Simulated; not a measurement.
# As2O5: the cost of one run

Method: DFT PBE, scalar-relativistic, plane waves, PAW.

1 further run of the same task is left out (it didn't finish).

**1. The system as given**

It takes space group F222 (No. 22, orthorhombic). Conventional cell: a = 6.879 Å, b = 6.879 Å, c = 8.379 Å, α = 90.00°, β = 90.00°, γ = 90.00°. As (site symmetry 2) has 5 O at 1.74 to 1.79 Å as nearest neighbours. Around O (site symmetry 2) lie 2 As at 1.78 Å. O (site symmetry 2) is surrounded by 2 As at 1.79 Å. O (site symmetry 222) is surrounded by 2 As at 1.74 Å.

Coordinates:

```cif
data_structure
_symmetry_space_group_name_H-M 'F222'
_symmetry_Int_Tables_number 22
_cell_length_a 6.8785
_cell_length_b 6.8785
_cell_length_c 8.3791
_cell_angle_alpha 90.000
_cell_angle_beta 90.000
_cell_angle_gamma 90.000
_cell_volume 396.45
loop_
_atom_site_label
_atom_site_type_symbol
_atom_site_symmetry_multiplicity
_atom_site_Wyckoff_symbol
_atom_site_fract_x
_atom_site_fract_y
_atom_site_fract_z
_atom_site_occupancy
As1 As 8 g 0.00000 0.00000 0.29191 1
O1 O 8 i 0.75000 0.03900 0.25000 1
O2 O 8 j 0.05088 0.25000 0.25000 1
O3 O 4 b 0.00000 0.50000 0.00000 1
```

The cell is invented: 5-connected net, bridging atoms on its edges, bridges bent (F222, No. 22). Its size is a rough estimate.

**2. The guess as it stands, on a coarse mesh**

Input file input.yaml:

```yaml
crystal:
  lattice:
    - [0.0, 3.43926319, 4.18956747]
    - [3.43926319, 0.0, 4.18956747]
    - [3.43926319, 3.43926319, 0.0]
  atoms:
    - { symbol: As, position: [0.29190758, 0.29190758, 0.70809242] }
    - { symbol: As, position: [0.70809242, 0.70809242, 0.29190758] }
    - { symbol: O, position: [0.03899513, 0.46100487, 0.46100487] }
    - { symbol: O, position: [0.55088299, 0.94911701, 0.55088299] }
    - { symbol: O, position: [0.94911701, 0.55088299, 0.94911701] }
    - { symbol: O, position: [0.46100487, 0.03899513, 0.03899513] }
    - { symbol: O, position: [0.5, 0.5, 0.5] }
basis:
  ecutwfc: 420
kpoints:
  mp_grid: { grid: [4, 4, 4] }
hamiltonian:
  xc: pbe
scf:
  occupations: { method: gaussian, width: 0.1 }
  lower_state_search: "off"
output:
  forces: true
  stress: true
  eigenvalues: true
```

The run is started by

```sh
$ dft run input.yaml --threads 1 --pin off --max-ram 2560MiB --backend cpu --events-out ev --progress --plain --runs-dir out
```

Q: Estimate wall time and peak memory on 1 thread of Intel Xeon 6975P-C (Granite Rapids), shared host.

About 3.6 s, with a peak of 0.39 GiB.
